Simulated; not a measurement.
# N on a two-dimensional sheet of Nb₂N of the M2X type: an adsorbate along a line and in height

Aim: map the energy of N on a two-dimensional sheet of Nb₂N of the M2X type (3 atoms of substrate and one adsorbate in a 1 × 1 cell) over two coordinates, and find its wells, ridges and stiffness.

Program: an electronic-structure code. Level of theory: DFT PBE+D3(BJ), scalar-relativistic, plane waves, PAW. These are calculated values, not measurements.

28 further runs of the same task are left out: 28 set aside as unsound or not needed.

**1. Starting point**

Symmetry: P-3m1, No. 164, trigonal system. Conventional cell: a = 3.115 Å, b = 3.115 Å, c = 30.000 Å, α = 90.00°, β = 90.00°, γ = 120.00°. Nb (site symmetry 3m) has 3 N at 2.13 Å as nearest neighbours. N (site symmetry -3m) is surrounded by 6 Nb at 2.13 Å.

Coordinates:

```cif
data_structure
_symmetry_space_group_name_H-M 'P-3m1'
_symmetry_Int_Tables_number 164
_cell_length_a 3.1150
_cell_length_b 3.1150
_cell_length_c 30.0000
_cell_angle_alpha 90.000
_cell_angle_beta 90.000
_cell_angle_gamma 120.000
_cell_volume 252.09
loop_
_atom_site_label
_atom_site_type_symbol
_atom_site_symmetry_multiplicity
_atom_site_Wyckoff_symbol
_atom_site_fract_x
_atom_site_fract_y
_atom_site_fract_z
_atom_site_occupancy
Nb1 Nb 2 d 0.33333 0.66667 0.53774 1
N1 N 1 b 0.00000 0.00000 0.50000 1
```

This sheet was relaxed beforehand with the same method; its gap on the mesh is none (metal).

**2. The clean substrate in the cell of the map**

The cell repeats along c, and a dipole correction in the vacuum removes the field between the copies.

The input, input.yaml:

```yaml
crystal:
  lattice:
    - [3.1149508386, 0.0, 0.0]
    - [-1.5574754193, 2.6976265578, 0.0]
    - [0.0, 0.0, 19.2644701029]
  atoms:
    - { symbol: Nb, position: [0.3333333333, 0.6666666667, 0.3251825806] }
    - { symbol: Nb, position: [0.6666666667, 0.3333333333, 0.207636129] }
    - { symbol: "N", position: [0.0, 0.0, 0.2664093548] }
basis:
  ecutwfc: 420
kpoints:
  mp_grid: { grid: [9, 9, 1] }
hamiltonian:
  xc: pbe
  pseudopotentials: { kind: paw, paw: { folder: soft_1 } }
  dispersion: d3bj
scf:
  occupations: { method: gaussian, width: 0.1 }
output:
  forces: true
  eigenvalues: true
efield:
  axis: 3
  dipole_correction: true
  ramp_width: 0.04
```

Command:

```
> dft run input.yaml --threads 1 --pin off --max-ram 3072MiB --backend cpu --events-out ev --progress --plain --runs-dir out
```

What it wrote:

```text
Warning: RAYON_NUM_THREADS=1 ignored (pool sized by the plan → 1); use --threads N
Engine: dft, aarch64-unknown-linux-gnu
Pseudopotentials: kind: paw
Pseudopotential: Nb, paw, valence charge 13, recommended cutoff 420 eV (normal), <dir>
Pseudopotential: N, paw, valence charge 5, recommended cutoff 420 eV (normal), <dir>
Functional definition: PBE
  parameter kappa = 0.804
  parameter beta = 0.06672455060314922
  exchange = pbe_x(kappa = kappa, mu = beta*pi^2/3)
  correlation = pbe_c(beta = beta)
Crystal: 3 atoms, lattice volume = 161.879 Å³
Basis set: ecut = 420 eV, 3161 PW (Γ), exchange–correlation on 48×48×270 points (8 copies of the dense FFT grid, shifted against one another)
Bands: 20, of which v1, the nominal top of the filled ones, is band 16 counted from 1 (15 counted from 0)
Symmetry: 6 space group operations
k-points: 12 of 81 (time reversal used)
Non-local potential: Nb, projectors of the file, l = 0: 3, l = 1: 2, l = 2: 2, l = 3: 1
Non-local potential: N, projectors of the file, l = 0: 2, l = 1: 2, l = 2: 1
PAW form: soft (Blöchl's): semilocal exchange-correlation on the pseudo side does not see the compensation charge
PAW one-centre angular grid: Nb, 590 points (default); XC on 64 Gauss nodes
PAW one-centre angular grid: N, 110 points (default); XC on 64 Gauss nodes
Initial density: superposition of atomic densities (neutral atoms: chi_scale 0, normalization atom)
Initial wavefunctions: pseudopotential atomic-orbital guess
Functional: x = pbe(κ = 0.804, μ = 0.2195149727645171), c = pbe(β = 0.06672455060314922)
SCF iter   1: F=—  HF=-9493.792451 eV  |F-HF|=—  |Δ(HF+E_count)|=         —  Δρ=8.32e-2  dr2=2.02e1  ethr=3.10e-3  p=0.000 e·Å  D=1.68e-7 V/Å  ΔV_dip=-0.00 eV  dr2_dipole=8.68e-8  V_vac-E_F(+/−)=5.71/5.71 eV  ⟨swp⟩=7.8  Hψ=1450  notcnv=0
efield: sawtooth ramp at fractional position 0.7464 (placed from the atoms, in the widest stretch of the axis that holds none; the zero of the levels goes with the place), width 0.0400; the density the first Hamiltonian is built on has a dipole p = 0.000 e·Å; the dipole correction subtracts the counter field D = 1.68e-7 V/Å, which shifts the + side's vacuum level by -0.00 eV against the − side's; the planar-averaged density in the ramp window peaks in size at 2.4e-6 e/Å³
preconditioner: auto → LDOS  [metal: Δε(μ)=0.006 eV  Ē_g=6.867 eV  σ=0.100 eV  W_gap=0.03  n_scr=12 (ndim 8)  ℏωp=10.5 eV  f_vac=0.636  D(μ)=3.05/eV (n_scr^D=10)  β→1.0]
SCF iter   2: F=—  HF=-9489.398850 eV  |F-HF|=—  |Δ(HF+E_count)|=    4.39e0  Δρ=2.51e-2  dr2=8.16e-1  ethr=3.10e-3  p=0.000 e·Å  D=1.82e-4 V/Å  ΔV_dip=-0.00 eV  dr2_dipole=4.52e-6  V_vac-E_F(+/−)=5.29/5.29 eV  ⟨swp⟩=4.0  Hψ=727  notcnv=0  defer=1
SCF iter   3: F=—  HF=-9489.399197 eV  |F-HF|=—  |Δ(HF+E_count)|=   3.47e-4  Δρ=1.40e-2  dr2=2.94e-1  ethr=2.63e-3  p=0.000 e·Å  D=4.12e-5 V/Å  ΔV_dip=-0.00 eV  dr2_dipole=3.32e-5  V_vac-E_F(+/−)=4.71/4.71 eV  ⟨swp⟩=3.1  Hψ=535  notcnv=0
SCF iter   4: F=—  HF=-9489.288535 eV  |F-HF|=—  |Δ(HF+E_count)|=   1.11e-1  Δρ=2.84e-3  dr2=1.42e-2  ethr=9.47e-4  p=0.000 e·Å  D=4.57e-5 V/Å  ΔV_dip=-0.00 eV  dr2_dipole=1.11e-6  V_vac-E_F(+/−)=4.68/4.68 eV  ⟨swp⟩=3.2  Hψ=620  notcnv=0  defer=3
SCF iter   5: F=—  HF=-9489.287583 eV  |F-HF|=—  |Δ(HF+E_count)|=   9.52e-4  Δρ=5.83e-4  dr2=1.62e-3  ethr=4.60e-5  p=0.000 e·Å  D=1.11e-5 V/Å  ΔV_dip=-0.00 eV  dr2_dipole=5.28e-8  V_vac-E_F(+/−)=4.67/4.67 eV  ⟨swp⟩=2.1  Hψ=449  notcnv=0  defer=3
SCF iter   6: F=—  HF=-9489.287773 eV  |F-HF|=—  |Δ(HF+E_count)|=   1.90e-4  Δρ=1.79e-4  dr2=1.17e-4  ethr=5.23e-6  p=0.000 e·Å  D=3.27e-6 V/Å  ΔV_dip=-0.00 eV  dr2_dipole=3.36e-9  V_vac-E_F(+/−)=4.62/4.62 eV  ⟨swp⟩=2.5  Hψ=337  notcnv=0  defer=3
SCF iter   7: F=—  HF=-9489.287809 eV  |F-HF|=—  |Δ(HF+E_count)|=   3.60e-5  Δρ=5.82e-5  dr2=1.62e-5  ethr=3.77e-7  p=-0.000 e·Å  D=-2.37e-6 V/Å  ΔV_dip=0.00 eV  dr2_dipole=9.76e-10  V_vac-E_F(+/−)=4.60/4.60 eV  ⟨swp⟩=2.5  Hψ=367  notcnv=0  defer=3
SCF iter   8: F=—  HF=-9489.287764 eV  |F-HF|=—  |Δ(HF+E_count)|=   4.50e-5  Δρ=1.33e-5  dr2=5.31e-7  ethr=5.24e-8  p=0.000 e·Å  D=1.20e-6 V/Å  ΔV_dip=-0.00 eV  dr2_dipole=2.04e-10  V_vac-E_F(+/−)=4.60/4.60 eV  ⟨swp⟩=2.8  Hψ=443  notcnv=0  defer=3
SCF iter   9: F=-9489.287764 eV  HF=-9489.287764 eV  |F-HF|=6.00e-9  |Δ(HF+E_count)|=   2.77e-7  Δρ=2.70e-6  dr2=1.16e-8  ethr=3.23e-10  p=-0.000 e·Å  D=-8.12e-7 V/Å  ΔV_dip=0.00 eV  dr2_dipole=4.21e-10  V_vac-E_F(+/−)=4.60/4.60 eV  ⟨swp⟩=10.3  Hψ=1452  notcnv=0
SCF 1 converged in 9 iterations: F = -9489.287764 eV  dr2 = 1.16e-8
SCF converged after 9 iterations
Free energy (F): -9489.287764 eV
Harris-Foulkes:  -9489.287764 eV  (|F-HF|=6.00e-9)
Internal energy: -9489.276227 eV  (E = F + TS)
E sigma→0 (E₀):  -9489.281995 eV
Entropy (-TS):   -0.011537 eV (-3.846 meV/atom)
Fermi energy:    1.320131 eV
Dipole field:    D = 0.000030 V/Å  (p = 0.000027 e·Å, saw-weighted, corrected)
Work function:   Φ+ = 4.5955 eV   Φ− = 4.5960 eV
Levels:          The Fermi level and band energies are counted from a zero that moves with the ramp; work functions are not
--- Per-component energies (eV) ---
  E_band       = -639.610406
  E_kinetic    = 874.335155
  E_local      = -22448.806448  (includes V_loc(G=0)·N_el)
  E_nonlocal   = 223.807059
  E_hartree    = 10720.358532
  E_xc         = -389.615400
  E_vxc        = -474.994375  (∫ρ·V_xc dr)
  E_paw        = -6291.875348  (= ΣΔE_a)
  E_vpaw       = -254.668357  (= ΣTr[D̂ρ^β])
  E_aug_tail   = 0.000949  (compensation charges beyond the density's cutoff)
  E_efield     = 0.000000  (sawtooth field / dipole correction)
  E_vefield    = 0.000000  (∫n·V_field dr)
  E_ewald      = 7823.481180
  E_disp       = -0.961907  (pairwise vdW)
  E_smearing   = -0.011537  (= −TS)
  E_closure    = 0.000000  (closes the sum)
  Σ components = -9489.287764   (vs F -9489.287764, Δ=0.00e0)
--- Forces (eV/Å), atoms counted from 1 ---
  atom   1  Nb     0.00000000     0.00000000    -0.02890944
  atom   2  Nb     0.00000000    -0.00000000     0.02891086
  atom   3  N      0.00000000    -0.00000000     0.00002699
  max |Σ_I F_I| component: 2.84e-5 eV/Å
--- Band table (eV; the first three rows and the last of 12) ---
  k-point 0: bands = ["-54.1941", "-54.0346", "-30.8657", "-29.9560", "-29.9026", "-29.9026", "-29.7863", "-29.7863", "-15.0593", "-6.3418", "-5.0725", "-5.0725", "-0.2818", "0.4862", "0.4862", "0.6927", "0.7203", "2.3811", "2.3811", "2.8483"]
  k-point 1: bands = ["-54.1800", "-54.0290", "-30.8438", "-30.0538", "-29.9371", "-29.9076", "-29.8523", "-29.7902", "-15.0054", "-6.0806", "-5.2639", "-5.0151", "-0.1864", "0.0077", "0.6206", "0.7065", "0.8527", "2.0007", "2.3195", "3.1660"]
  k-point 2: bands = ["-54.1430", "-54.0161", "-30.7969", "-30.2863", "-30.0169", "-30.0140", "-29.9187", "-29.8099", "-14.9029", "-5.7528", "-5.2911", "-4.9072", "-1.0918", "0.0767", "0.4236", "1.2748", "1.4928", "2.2524", "2.6717", "3.2860"]
  k-point 11: bands = ["-54.0191", "-54.0191", "-30.6322", "-30.5599", "-30.5598", "-30.1781", "-29.9940", "-29.9940", "-14.7746", "-5.3457", "-5.3457", "-4.4242", "-0.1384", "-0.0627", "-0.0627", "1.6673", "2.5566", "2.5566", "4.2383", "4.2383"]
```

It took 7 s on 1 thread of Arm Neoverse N1, shared host; peak memory 0.33 GiB.

This gives work function 4.60 eV.

Plane-averaged electrostatic potential energy of an electron across the slab, counted from the Fermi level:

(z (Å), V (eV)): (0.00, 4.59), (0.29, 4.58), (0.57, 4.57), (0.86, 4.55), (1.14, 4.51), (1.43, 4.42), (1.71, 4.26), (2.00, 3.96), (2.28, 3.39), (2.57, 2.34), (2.85, 0.42), (3.14, -3.52), (3.42, -10.14), (3.71, -16.42), (4.00, -19.17), (4.28, -17.18), (4.57, -13.44), (4.85, -11.36), (5.14, -10.91), (5.42, -11.40), (5.71, -13.55), (5.99, -17.31), (6.28, -19.16), (6.56, -16.25), (6.85, -9.89), (7.13, -3.33), (7.42, 0.51), (7.71, 2.38), (7.99, 3.41), (8.28, 3.97), (8.56, 4.27), (8.85, 4.43), (9.13, 4.51), (9.42, 4.55), (9.70, 4.57), (9.99, 4.58), (10.27, 4.59), (10.56, 4.59), (10.85, 4.59), (11.13, 4.59), (11.42, 4.59), (11.70, 4.59), (11.99, 4.59)

**3. The grid**

Atoms count from 1 in the order of the input.

N is moved along a line over the surface and along the normal, above a rigid substrate.

First coordinate, position of N4 along the long diagonal of the hexagonal surface cell, from above Nb1: 9 values from 0.0 to 4.8 Å, periodic. Second coordinate, height of N4 above the plane of Nb1: 8 values from 1.07 to 4.11 Å.

Nothing else is relaxed. Points are written as (first, second).

Of the runs on the grid, 8 are shown in the steps below; the others differ only in the two coordinates.

**4. Grid point (2.4 Å, 1.79 Å)**

Edit input.yaml of step 2 so:

```diff
@@ -9,2 +9,3 @@
     - { symbol: "N", position: [0.0, 0.0, 0.2664093548] }
+    - { symbol: "N", position: [0.7777777778, 0.2222222222, 0.4180997484], spin: 3.0 }
 basis:
@@ -22,2 +23,5 @@
   eigenvalues: true
+  populations: true
+magnetization:
+  spin_polarized: true
 efield:
```

Command:

```
> dft run input.yaml --threads 1 --pin off --max-ram 3072MiB --backend cpu --events-out ev --progress --plain --runs-dir out
```

What it wrote, cut to the lines that bear on the results:

```text
Warning: RAYON_NUM_THREADS=1 ignored (pool sized by the plan → 1); use --threads N
[...]
[... 4 set-up lines as earlier in the session ...]
[...]
Crystal: 4 atoms, lattice volume = 161.879 Å³
Basis set: ecut = 420 eV, 3161 PW (Γ), exchange–correlation on 48×48×270 points (8 copies of the dense FFT grid, shifted against one another)
Bands: 24, of which v1, the nominal top of the filled ones, is band 18 counted from 1 (17 counted from 0)
Symmetry: 2 space group operations
k-points: 25 of 81 (time reversal used)
[...]
Starting moments: Σ|m| = 3 μB on 1 of 4 sites
[...]
SCF iter   1: F=—  HF=-9876.081052 eV  |F-HF|=—  |Δ(HF+E_count)|=         —  Δρ=6.45e-2 (↑4.95e-2 ↓6.45e-2)  dr2=2.27e1  dr2_m=1.99e0  M=0.642 μB ∫|m|=1.124 μB  β_m=0.38  ethr=3.10e-3  p=0.000 e·Å  D=6.67e-7 V/Å  ΔV_dip=-0.00 eV  dr2_dipole=2.33e0  V_vac-E_F(+/−)=5.96/5.96 eV  ⟨swp⟩=8.0  [...]
WARN: the starting moments were not kept: the SCF closed with an absolute magnetisation of 1.2e-4 μB, where they sum to 3 μB in size (1 site). That is at most 0.1 of that sum. Measured as dr2_m measures the in/out step, that magnetisation stands 7.7e-9 eV from none, at or under the [...]
Per-site moments (μB) at R_I (Å): [(9.534337770909699e-6, 0.8766243682555641), (4.2595971344480633e-7, 0.876624368255564), (9.507867701090051e-7, 0.876624368255564), (-8.001569389300383e-5, 0.9865281841103624)]
Free energy (F): -9871.803971 eV
[...]
E sigma→0 (E₀):  -9871.800126 eV
Entropy (-TS):   -0.007689 eV (-1.922 meV/atom)
Fermi energy:    0.514639 eV
Dipole field:    D = -0.178478 V/Å  (p = -0.159666 e·Å, saw-weighted, corrected)
Work function:   Φ+ = 8.0163 eV   Φ− = 4.5780 eV
Levels:          The Fermi level and band energies are counted from a zero that moves with the ramp; work functions are not
[...]
--- Forces (eV/Å), atoms counted from 1 ---
  atom   1  Nb    -0.08395637     0.04847223     6.21918204
  atom   2  Nb    -0.03742851     0.02160936    -1.30194839
  atom   3  N      0.40328905    -0.23283904    -0.23637302
  atom   4  N     -0.28190163     0.16275598    -4.68085970
[...]
--- Band table (eV; the first three rows and the last of 50) ---
[... band rows left out ...]
[...]
--- Löwdin populations: 4 sites ---
  site symbol       q [e]    m [muB]
     0     Nb     12.3100     0.0000
     1     Nb     12.6526     0.0000
     2      N      5.5077     0.0000
     3      N      5.3169    -0.0001
  spilling = 0.005910 (of n_electrons = 36.000000)
```

Wall time 76 s (1 thread of Arm Neoverse N1, shared host); peak memory 0.45 GiB.

This gives work function 8.02 eV (top face), 4.58 eV (bottom face); dipole along +c -0.160 e·Å per cell.

**5. Point (1.8 Å, 1.07 Å)**

Edit input.yaml of step 4 so:

```diff
@@ -9,3 +9,3 @@
     - { symbol: "N", position: [0.0, 0.0, 0.2664093548] }
-    - { symbol: "N", position: [0.7777777778, 0.2222222222, 0.4180997484], spin: 3.0 }
+    - { symbol: "N", position: [0.6666666667, 0.3333333333, 0.3807252452], spin: 3.0 }
 basis:
```

Command:

```
> dft run input.yaml --threads 1 --pin off --max-ram 3072MiB --backend cpu --events-out ev --progress --plain --runs-dir out
```

What it wrote, cut to the lines that bear on the results:

```text
[...]
WARN: the starting moments were not kept: the SCF closed with an absolute magnetisation of 9.5e-6 μB, where they sum to 3 μB in size (1 site). That is at most 0.1 of that sum. Measured as dr2_m measures the in/out step, that magnetisation stands 1.2e-11 eV from none, at or under the [...]
SCF converged after 19 iterations
Magnetization: 0.0000 μB (18.0000 up, 18.0000 down)
Absolute magnetization: 0.0000 μB (∫|ρ↑−ρ↓|, with the PAW one-centre terms)
Spin contamination: 0.0000 ħ² per cell (⟨S²⟩ above its minimum at these occupations)
Per-site moments (μB) at R_I (Å): [(-1.1504252424728516e-6, 0.8632203153097203), (1.1179937544742103e-6, 0.8766243683202489), (6.163448270248366e-8, 0.8766243683202489), (2.428623542872436e-6, 0.8632203153097203)]
Free energy (F): -9874.785993 eV
[...]
E sigma→0 (E₀):  -9874.780715 eV
Entropy (-TS):   -0.010556 eV (-2.639 meV/atom)
Fermi energy:    0.530495 eV
Dipole field:    D = -0.142368 V/Å  (p = -0.127363 e·Å, saw-weighted, corrected)
Work function:   Φ+ = 7.5008 eV   Φ− = 4.7581 eV
Levels:          The Fermi level and band energies are counted from a zero that moves with the ramp; work functions are not
[...]
--- Forces (eV/Å), atoms counted from 1 ---
  atom   1  Nb     0.00000000    -0.00000000     5.36197786
  atom   2  Nb    -0.00000000    -0.00000000    -2.26636419
  atom   3  N     -0.00000000     0.00000000    -1.76310056
  atom   4  N     -0.00000000    -0.00000000    -1.33250345
[...]
--- Band table (eV; the first three rows and the last of 24) ---
  k-point 0 ↑: bands = ["-54.7603", "-54.5490", "-31.3838", "-30.5460", "-30.5460", "-30.4728", "-30.3083", "-30.3083", "-15.7416", "-12.2578", "-6.5076", "-5.8593", "-5.8593", "-1.9264", "-1.5693", "-1.5693", "-0.1014", "0.1790", "0.1790", "1.1210", "2.7242", "2.7242", "3.0463", "3.7924"]
[...]
--- Löwdin populations: 4 sites ---
  site symbol       q [e]    m [muB]
     0     Nb     12.1027    -0.0000
     1     Nb     12.6715     0.0000
     2      N      5.5279     0.0000
     3      N      5.4957     0.0000
  spilling = 0.005618 (of n_electrons = 36.000000)
```

It took 40 s on 1 thread of Arm Neoverse N1, shared host; peak memory 0.4 GiB.

Read from this run: work function 7.50 eV (top face), 4.76 eV (bottom face); dipole along +c -0.127 e·Å per cell.

**6. Grid point (4.2 Å, 3.41 Å)**

Edit input.yaml of step 5 so:

```diff
@@ -9,3 +9,3 @@
     - { symbol: "N", position: [0.0, 0.0, 0.2664093548] }
-    - { symbol: "N", position: [0.6666666667, 0.3333333333, 0.3807252452], spin: 3.0 }
+    - { symbol: "N", position: [1.1111111111, -0.1111111111, 0.5021923806], spin: 3.0 }
 basis:
```

Command:

```
> dft run input.yaml --threads 1 --pin off --max-ram 3072MiB --backend cpu --events-out ev --progress --plain --runs-dir out
```

What it wrote, cut to the lines that bear on the results:

```text
[...]
SCF converged after 11 iterations
Magnetization: 2.6908 μB (19.3454 up, 16.6546 down)
Absolute magnetization: 3.0166 μB (∫|ρ↑−ρ↓|, with the PAW one-centre terms)
Spin contamination: 0.2299 ħ² per cell (⟨S²⟩ above its minimum at these occupations)
Per-site moments (μB) at R_I (Å): [(-0.016520387610224195, 0.8766243682555641), (0.008301309888230135, 0.876624368255564), (-0.005938753032908841, 0.876624368255564), (2.660936383823224, 1.2849172209283513)]
Free energy (F): -9868.265303 eV
[...]
E sigma→0 (E₀):  -9868.258697 eV
Entropy (-TS):   -0.013212 eV (-3.303 meV/atom)
Fermi energy:    1.345846 eV
Dipole field:    D = -0.074327 V/Å  (p = -0.066493 e·Å, saw-weighted, corrected)
Work function:   Φ+ = 6.0784 eV   Φ− = 4.6465 eV
Levels:          The Fermi level and band energies are counted from a zero that moves with the ramp; work functions are not
[...]
--- Forces (eV/Å), atoms counted from 1 ---
  atom   1  Nb    -0.03418386     0.01973606     0.44280542
  atom   2  Nb     0.00690227    -0.00398503     0.01121918
  atom   3  N     -0.00289769     0.00167298     0.02975091
  atom   4  N      0.03017079    -0.01741911    -0.48383130
[...]
--- Band table (eV; the first three rows and the last of 50) ---
  k-point 0 ↑: bands = ["-54.1735", "-54.0131", "-30.8270", "-29.9165", "-29.8931", "-29.8930", "-29.7743", "-29.7742", "-15.0442", "-12.9969", "-6.3405", "-5.0602", "-5.0601", "-1.6820", "-0.0831", "0.0574", "0.0793", "0.4946", "0.4953", "0.7521", "1.6391", "2.3971", "2.3987", "2.8644"]
[...]
--- Löwdin populations: 4 sites ---
  site symbol       q [e]    m [muB]
     0     Nb     12.5968    -0.1353
     1     Nb     12.6501     0.0031
     2      N      5.4723    -0.0126
     3      N      5.0686     2.8412
  spilling = 0.005892 (of n_electrons = 36.000000)
```

Wall time 51 s (1 thread of Arm Neoverse N1, shared host); peak memory 0.46 GiB.

This gives work function 6.08 eV (top face), 4.65 eV (bottom face); dipole along +c -0.066 e·Å per cell.

**7. Grid point (0.6 Å, 2.15 Å)**

Edit input.yaml of step 6 so:

```diff
@@ -9,3 +9,3 @@
     - { symbol: "N", position: [0.0, 0.0, 0.2664093548] }
-    - { symbol: "N", position: [1.1111111111, -0.1111111111, 0.5021923806], spin: 3.0 }
+    - { symbol: "N", position: [0.4444444444, 0.5555555556, 0.436787], spin: 3.0 }
 basis:
```

Command:

```
> dft run input.yaml --threads 1 --pin off --max-ram 3072MiB --backend cpu --events-out ev --progress --plain --runs-dir out
```

What it wrote, cut to the lines that bear on the results:

```text
[...]
SCF converged after 13 iterations
Magnetization: 0.7594 μB (18.3797 up, 17.6203 down)
Absolute magnetization: 1.3615 μB (∫|ρ↑−ρ↓|, with the PAW one-centre terms)
Spin contamination: 0.2002 ħ² per cell (⟨S²⟩ above its minimum at these occupations)
Per-site moments (μB) at R_I (Å): [(-0.11641181289907478, 0.8766243682555641), (-0.004040225842907103, 0.876624368255564), (0.011553055227168043, 0.876624368255564), (0.8644884060974983, 0.9207040070796487)]
Free energy (F): -9870.629033 eV
[...]
E sigma→0 (E₀):  -9870.624360 eV
Entropy (-TS):   -0.009346 eV (-2.336 meV/atom)
Fermi energy:    0.444230 eV
Dipole field:    D = -0.178502 V/Å  (p = -0.159688 e·Å, saw-weighted, corrected)
Work function:   Φ+ = 8.1458 eV   Φ− = 4.7071 eV
Levels:          The Fermi level and band energies are counted from a zero that moves with the ramp; work functions are not
[...]
--- Forces (eV/Å), atoms counted from 1 ---
  atom   1  Nb     0.64483970    -0.37229838     5.03694922
  atom   2  Nb    -0.15498035     0.08947795    -0.57113159
  atom   3  N     -0.29480843     0.17020773    -0.42789466
  atom   4  N     -0.19504523     0.11260942    -4.03787061
[...]
--- Band table (eV; the first three rows and the last of 50) ---
  k-point 0 ↑: bands = ["-54.9823", "-54.8197", "-31.5814", "-30.7669", "-30.7643", "-30.6288", "-30.6030", "-30.5994", "-15.9901", "-12.5110", "-7.2378", "-5.9880", "-5.9864", "-1.4170", "-0.8990", "-0.5292", "-0.3740", "-0.1469", "0.5813", "0.7127", "1.6378", "1.6805", "2.1915", "2.6332"]
[...]
--- Löwdin populations: 4 sites ---
  site symbol       q [e]    m [muB]
     0     Nb     12.4162    -0.2977
     1     Nb     12.6538    -0.0110
     2      N      5.5044     0.0139
     3      N      5.2147     1.0599
  spilling = 0.005857 (of n_electrons = 36.000000)
```

It took 57 s on 1 thread of Arm Neoverse N1, shared host; peak memory 0.45 GiB.

This gives work function 8.15 eV (top face), 4.71 eV (bottom face); dipole along +c -0.160 e·Å per cell.

(Part 1 of 2 ends here.)
